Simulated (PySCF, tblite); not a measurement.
# C₄H₈B₂FN: geometry, infrared bands and NMR shifts

What infrared bands and NMR shifts should C₄H₈B₂FN (`BN(CBF)CC#C`) show?

The runs use tblite 0.8.0 and PySCF 2.14.0, with density-fitted response routines of our own; the level of theory stands in each step. All values are computed, except where a source is named. Atoms count from 0, in the outputs and in this text.

### Step 1. The starting structure

16 atoms, charge 0, multiplicity 1; geometry from: force field or distance geometry start.

Bonds of the start (Å): B0–N1 1.52, N1–C2 1.43, C2–B3 1.58, B3–F4 1.43, N1–C5 1.43, C5–C6 1.46, C6–C7 1.21, B0–H8 1.18, B0–H9 1.19, C2–H10 1.13, C2–H11 1.11, B3–H12 1.21, C5–H13 1.11, C5–H14 1.11, C7–H15 1.08.

### Step 2. Geometry optimisation with GFN2-xTB

What the job is given:

```
{"job": {"kind": "relax", "xc": "GFN2-xTB", "basis": "xTB"}, "charge": 0, "multiplicity": 1}
B      0.328400     1.631500     0.826800
N     -0.044300     0.230200     0.366300
C      0.926700    -0.197900    -0.593700
B      2.405600    -0.218500    -0.050200
F      3.087300     0.979700     0.346000
C     -1.409700     0.239700    -0.041900
C     -1.868900    -1.129100    -0.260800
C     -2.230000    -2.270000    -0.432200
H      0.660300     2.401000    -0.007800
H     -0.322800     2.075600     1.724100
H      0.944900     0.476800    -1.504100
H      0.671900    -1.234100    -0.911900
H      2.924300    -1.252700     0.301200
H     -1.987200     0.677400     0.795400
H     -1.513200     0.881300    -0.944900
H     -2.580800    -3.282100    -0.582200
```

Command:

```sh
$ OMP_NUM_THREADS=1 python probes_run.py task.json out
```

This one command runs all jobs of the session in turn.

Standard output:

```text
step      E/eV     max force
  0    -617.65611    3.824
  1    -618.11960    1.647
  2    -618.07422    6.142
  3    -618.31638    1.095
  4    -618.36539    0.736
  5    -618.43783    0.700
  6    -618.47761    0.597
  7    -618.52669    0.670
  8    -618.58721    0.888
  9    -618.66901    0.851
 10    -618.74755    0.805
 11    -618.82412    0.678
 12    -618.89142    0.619
 13    -618.94244    0.483
 14    -618.97966    0.466
 15    -619.01390    0.460
 16    -619.04179    0.365
 17    -619.06611    0.503
 18    -619.08383    0.459
 19    -619.10749    0.368
 20    -619.12904    0.340
 21    -619.14561    0.270
 22    -619.15593    0.274
 23    -619.16906    0.239
 24    -619.17943    0.227
 25    -619.18832    0.267
 26    -619.19703    0.279
 27    -619.20649    0.223
 28    -619.21328    0.152
 29    -619.21691    0.151
 30    -619.21972    0.123
 31    -619.22317    0.156
 32    -619.22730    0.210
 33    -619.23181    0.199
 34    -619.23592    0.191
 35    -619.23955    0.164
 36    -619.24280    0.153
 37    -619.24616    0.142
 38    -619.24864    0.132
 39    -619.25179    0.110
 40    -619.25464    0.128
 41    -619.25762    0.136
 42    -619.26108    0.139
 43    -619.26601    0.171
 44    -619.27258    0.190
 45    -619.27923    0.171
 46    -619.28360    0.147
 47    -619.28645    0.424
 48    -619.28988    0.129
 49    -619.29451    0.254
 50    -619.29854    0.343
 51    -619.30195    0.304
 52    -619.30603    0.168
 53    -619.31034    0.159
 54    -619.31519    0.250
 55    -619.32038    0.347
 56    -619.32630    0.254
 57    -619.33774    0.305
 58    -619.35448    0.324
 59    -619.37101    0.403
 60    -619.38114    0.430
 61    -619.39443    0.502
 62    -619.40700    0.348
 63    -619.42067    0.257
 64    -619.42774    0.258
 65    -619.43476    0.217
 66    -619.44494    0.246
 67    -619.45844    0.288
 68    -619.46591    0.344
 69    -619.47431    0.147
 70    -619.47778    0.131
 71    -619.48173    0.118
 72    -619.48402    0.147
 73    -619.48584    0.103
 74    -619.48711    0.126
 75    -619.48815    0.103
 76    -619.48895    0.077
 77    -619.48954    0.062
 78    -619.49003    0.072
 79    -619.49054    0.078
 80    -619.49122    0.080
 81    -619.49203    0.072
 82    -619.49293    0.081
 83    -619.49376    0.082
 84    -619.49449    0.111
 85    -619.49521    0.117
 86    -619.49601    0.095
 87    -619.49673    0.090
 88    -619.49718    0.063
 89    -619.49743    0.061
 90    -619.49762    0.051
 91    -619.49781    0.030
 92    -619.49798    0.034
 93    -619.49813    0.049
 94    -619.49826    0.043
 95    -619.49838    0.024
 96    -619.49849    0.027
 97    -619.49859    0.039
 98    -619.49870    0.054
 99    -619.49886    0.044
100    -619.49904    0.034
101    -619.49917    0.022
102    -619.49922    0.014
103    -619.49925    0.017
104    -619.49928    0.019
105    -619.49933    0.023
106    -619.49941    0.026
107    -619.49947    0.024
108    -619.49952    0.014
109    -619.49954    0.012
110    -619.49956    0.019
111    -619.49959    0.016
112    -619.49961    0.008
```

The steps of the relaxation: (not every step is listed) (the energy doesn't fall at every step)

```
step  energy from step 0 (eV)  largest force (eV/Å)
   0                   0.0000                3.8240
   1                  -0.4635                1.6468
   2                  -0.4181                6.1416
   3                  -0.6603                1.0948
   4                  -0.7093                0.7364
   5                  -0.7817                0.7000
   6                  -0.8215                0.5968
   7                  -0.8706                0.6703
   8                  -0.9311                0.8884
  17                  -1.4100                0.5035
  26                  -1.5409                0.2789
  35                  -1.5834                0.1640
  44                  -1.6165                0.1896
  53                  -1.6542                0.1589
  62                  -1.7509                0.3479
  71                  -1.8256                0.1180
  80                  -1.8351                0.0796
  89                  -1.8413                0.0612
  98                  -1.8426                0.0536
 107                  -1.8434                0.0237
 108                  -1.8434                0.0142
 109                  -1.8434                0.0121
 110                  -1.8434                0.0189
 111                  -1.8435                0.0161
 112                  -1.8435                0.0080
```

Close pairs (by a distance rule), those that changed most:

```csv
bond,before (Å),after (Å),change (Å)
B0–N1,1.521,1.376,-0.145
B3–F4,1.434,1.314,-0.120
B3–H12,1.209,1.173,-0.037
C2–H10,1.133,1.099,-0.034
C7–H15,1.082,1.049,-0.032
N1–C5,1.425,1.454,+0.028
N1–C2,1.431,1.457,+0.026
B0–H9,1.194,1.171,-0.023
```

The next job starts from the end point, and lists it.

### Step 3. Infrared spectrum with GFN2-xTB

What the job is given:

```
{"job": {"kind": "ir", "xc": "GFN2-xTB", "basis": "xTB"}, "charge": 0, "multiplicity": 1}
B      0.203372     1.395745     1.146523
N     -0.123066     0.615252     0.061296
C      0.882265     0.057437    -0.834328
B      2.297399    -0.084128    -0.118326
F      3.355678     0.460835    -0.675789
C     -1.485678     0.309894    -0.342156
C     -1.792320    -1.103915    -0.192263
C     -1.995304    -2.276742    -0.066956
H      1.343325     1.610593     1.336930
H     -0.639494     1.834734     1.830996
H      0.936716     0.675021    -1.741799
H      0.549044    -0.941038    -1.151504
H      2.475919    -0.729498     0.844267
H     -2.175499     0.889753     0.276399
H     -1.635346     0.592928    -1.394879
H     -2.204610    -3.297928     0.051670
```

Standard output:

```text
mode    cm-1     km/mol
  1      25.7      0.24
  2      66.2      1.81
  3      82.1      2.30
  4     134.1      0.42
  5     244.7     16.15
  6     284.4      2.19
  7     301.2      1.43
  8     339.7      3.23
  9     406.6      8.12
 10     409.0      7.54
 11     488.3      6.19
 12     545.1      0.78
 13     640.8     26.62
 14     665.1     48.90
 15     680.7     30.58
 16     830.7    122.99
 17     854.7     83.69
 18     868.2     12.13
 19     899.6     20.43
 20     954.2     18.57
 21     979.0     11.57
 22     993.5      0.96
 23    1041.5     47.25
 24    1142.5     18.33
 25    1145.5     36.12
 26    1188.0     26.56
 27    1216.8     16.78
 28    1252.6    117.48
 29    1299.2      6.75
 30    1317.8    263.04
 31    1428.1      4.18
 32    1458.5     12.04
 33    1499.0     86.14
 34    2287.6      6.83
 35    2576.5    152.90
 36    2628.6    112.50
 37    2630.8    190.96
 38    2868.9     41.44
 39    2882.2     40.35
 40    2907.7     42.13
 41    2964.9     21.89
 42    3394.8      4.13
```

The strongest bands and the atoms that carry them (share of the mass-weighted mode):

```
cm⁻¹  km/mol                                 atoms
 831   123.0  C2 26 %, H11 18 %, B3 17 %, H12 16 %
 855    83.7             H8 35 %, H9 29 %, B0 22 %
1253   117.5  B3 29 %, H11 25 %, F4 13 %, H10 12 %
1318   263.0   B3 37 %, H10 24 %, C2 17 %, F4 10 %
1499    86.1  N1 44 %, B0 26 %, H11 12 %, H10 11 %
2576   152.9                               H8 86 %
2629   112.5                              H12 91 %
2631   191.0                               H9 83 %
```

### Step 4. Nuclear shieldings: PBE0/pcSseg-1

Same as in step 3 but for these lines:

```diff
@@ -1,2 +1,2 @@
-{"job": {"kind": "ir", "xc": "GFN2-xTB", "basis": "xTB"}, "charge": 0, "multiplicity": 1}
+{"job": {"kind": "nmr", "xc": "PBE0", "basis": "pcSseg-1"}, "charge": 0, "multiplicity": 1}
 B      0.203372     1.395745     1.146523
```

Method: GIAO PBE0/pcSseg-1 NMR shielding, non-relativistic, gas phase.

Standard output:

```text
coarse grid: 13624 points
cycle   1  E = -360.9495653188  dE =  9.311e-01  |g| = 5.452e-01  |ddm| = 3.596e+00
cycle   2  E = -360.9303064554  dE =  1.926e-02  |g| = 6.943e-01  |ddm| = 1.054e+00
cycle   3  E = -361.0090541394  dE = -7.875e-02  |g| = 1.154e-01  |ddm| = 5.202e-01
cycle   4  E = -361.0113185586  dE = -2.264e-03  |g| = 4.722e-02  |ddm| = 1.166e-01
cycle   5  E = -361.0117285367  dE = -4.100e-04  |g| = 2.455e-02  |ddm| = 4.529e-02
cycle   6  E = -361.0118664533  dE = -1.379e-04  |g| = 3.586e-03  |ddm| = 1.831e-02
cycle   7  E = -361.0118692848  dE = -2.831e-06  |g| = 1.058e-03  |ddm| = 3.812e-03
final grid: 132824 points
cycle   8  E = -361.0623046825  dE = -6.153e-05  |g| = 6.612e-03  |ddm| = 4.245e-02
cycle   9  E = -361.0623002550  dE =  4.428e-06  |g| = 8.070e-03  |ddm| = 1.396e-02
cycle  10  E = -361.0623156375  dE = -1.538e-05  |g| = 1.777e-03  |ddm| = 7.672e-03
cycle  11  E = -361.0623162972  dE = -6.597e-07  |g| = 3.922e-04  |ddm| = 1.302e-03
cycle  12  E = -361.0623163220  dE = -2.477e-08  |g| = 2.262e-04  |ddm| = 3.776e-04
cycle  13  E = -361.0623163341  dE = -1.207e-08  |g| = 4.885e-05  |ddm| = 1.658e-04
cycle  14  E = -361.0623163346  dE = -5.425e-10  |g| = 8.936e-06  |ddm| = 4.095e-05
converged SCF energy = -361.0623163346

GIAO shielding tensors (ppm)
atom      isotropic    diamagn.    paramagn.     s11        s22        s33       span
  0 B       62.921     199.452    -136.532     32.550     52.317    103.895     71.345
  1 N      112.162     325.369    -213.206    -24.404    152.027    208.865    233.269
  2 C      137.463     252.112    -114.650    115.030    132.650    164.708     49.679
  3 B       49.690     191.690    -142.000      0.821     61.098     87.151     86.330
  4 F      180.203     462.728    -282.525    -14.372     71.496    483.485    497.857
  5 C      135.936     242.925    -106.988    112.398    123.804    171.606     59.209
  6 C      100.544     266.415    -165.871     -0.879      7.508    295.004    295.883
  7 C      106.893     256.555    -149.662     31.740     43.258    245.681    213.941
  8 H       27.403      32.210      -4.807     25.359     26.396     30.453      5.095
  9 H       27.100      31.526      -4.426     25.030     26.583     29.686      4.655
 10 H       28.716      30.889      -2.174     25.491     27.044     33.612      8.121
 11 H       28.341      31.862      -3.520     24.288     29.721     31.015      6.727
 12 H       26.192      30.001      -3.808     24.500     25.469     28.608      4.108
 13 H       27.337      27.435      -0.099     22.706     27.262     32.043      9.337
 14 H       27.901      27.380       0.520     23.588     27.595     32.519      8.931
 15 H       29.930      33.759      -3.829     24.913     25.160     39.717     14.804
```

Run time: 40 s. Hardware: 1 thread of Arm Neoverse N1, shared host; peak memory 0.79 GiB.

The references, computed at this level on geometries of the same kind, shield at (ppm): 1H TMS 31.72, 13C TMS 186.9, 19F CFCl3 170.9, 15N NH3 267.7, 11B BF3·OEt2 100.1. Their shielding less the atom's gives the shift. The references are single molecules in the gas phase, so shifts against H2O, NH3, PH3, H3PO4 or CFCl3 are not on the usual liquid scales and can be off by tens of ppm. Atoms listed in one row are averaged.

```
   atoms                                    environment  σ (ppm)  δ (ppm)  δ scaled to CDCl3
      C6                                  alkyne carbon    100.5     86.4               82.4
      C7                         terminal alkyne carbon    106.9     80.0               76.2
      C5                propargylic sp3 CH2 bonded to N    135.9     51.0               47.9
      C2                      sp3 CH2 bonded to B and N    137.5     49.5               46.4
     H12             hydrogen on a boron bonded to C, F    26.19     5.52                  –
  H8, H9                hydrogen on a boron bonded to N    27.25     4.47                  –
H13, H14  hydrogen on a propargylic sp3 CH2 bonded to N    27.62     4.10               3.97
H10, H11       hydrogen on an sp3 CH2 bonded to B and N    28.53     3.19               3.11
     H15           hydrogen on a terminal alkyne carbon    29.93     1.79               1.79
      B3                        boron bonded to C, F, H     49.7     50.4                  –
      B0                         boron bonded to N, 2 H     62.9     37.1                  –
      N1                      nitrogen bonded to 2 C, B    112.2    155.6                  –
      F4                           fluorine bonded to B    180.2     -9.3                  –
```

The scaled column applies a straight-line fit of computed shieldings to shifts measured in CDCl3, and one for carbons that bear F (root-mean-square error 0.16 ppm for H, 1.9 ppm for C).

The run also stored atomic charges by several schemes (e):

```csv
atoms,Mulliken,IAO,Hirshfeld,ESP fit
B0,0.15,-0.05,0.09,0.02
N1,-0.62,-0.17,-0.08,0.06
C2,-0.18,-0.33,-0.10,-0.29
B3,0.48,0.43,0.24,0.55
F4,-0.28,-0.29,-0.12,-0.28
C5,0.08,-0.16,0.00,-0.38
C6,0.12,-0.04,-0.04,0.18
C7,-0.33,-0.24,-0.11,-0.54
```

Mayer bond orders: B0–N1 1.35, N1–C2 0.90, C2–B3 0.96, B3–F4 1.16, N1–C5 0.97, C5–C6 1.04, C6–C7 2.58.

### Step 5. Summary of results

| quantity | value |
| --- | --- |
| strongest single infrared mode (GFN2-xTB) | 1318 cm⁻¹, 263 km/mol |
| zero-point energy (GFN2-xTB) | 72.7 kcal/mol |
| 13C shifts against TMS (PBE0/pcSseg-1) | 86.4, 80.0, 51.0, 49.5 ppm |
| 1H shifts against TMS (PBE0/pcSseg-1, means over atoms taken as alike) | 5.52, 4.47, 4.10, 3.19, 1.79 ppm |
| 11B shifts against BF3·OEt2 (PBE0/pcSseg-1) | 50.4, 37.1 ppm |
| 15N shifts against NH3 (PBE0/pcSseg-1) | 155.6 ppm |
| 19F shifts against CFCl3 (PBE0/pcSseg-1) | -9.3 ppm |

**Reading.** Relaxing lowered the energy by 1.843 eV in 112 steps; the close pair that moved most is B0–N1, from 1.521 to 1.376 Å. All 42 modes are real, so the xTB geometry is a minimum. The strongest single mode, at 1318 cm⁻¹, is spread over several atoms, B3, H10, C2, F4 among them. Unscaled tight-binding wavenumbers are off by several per cent, some by more. Its intensities can rank the bands wrongly. At PBE0/pcSseg-1: The largest span, 498 ppm, is at F4, where the paramagnetic term is -283 ppm.
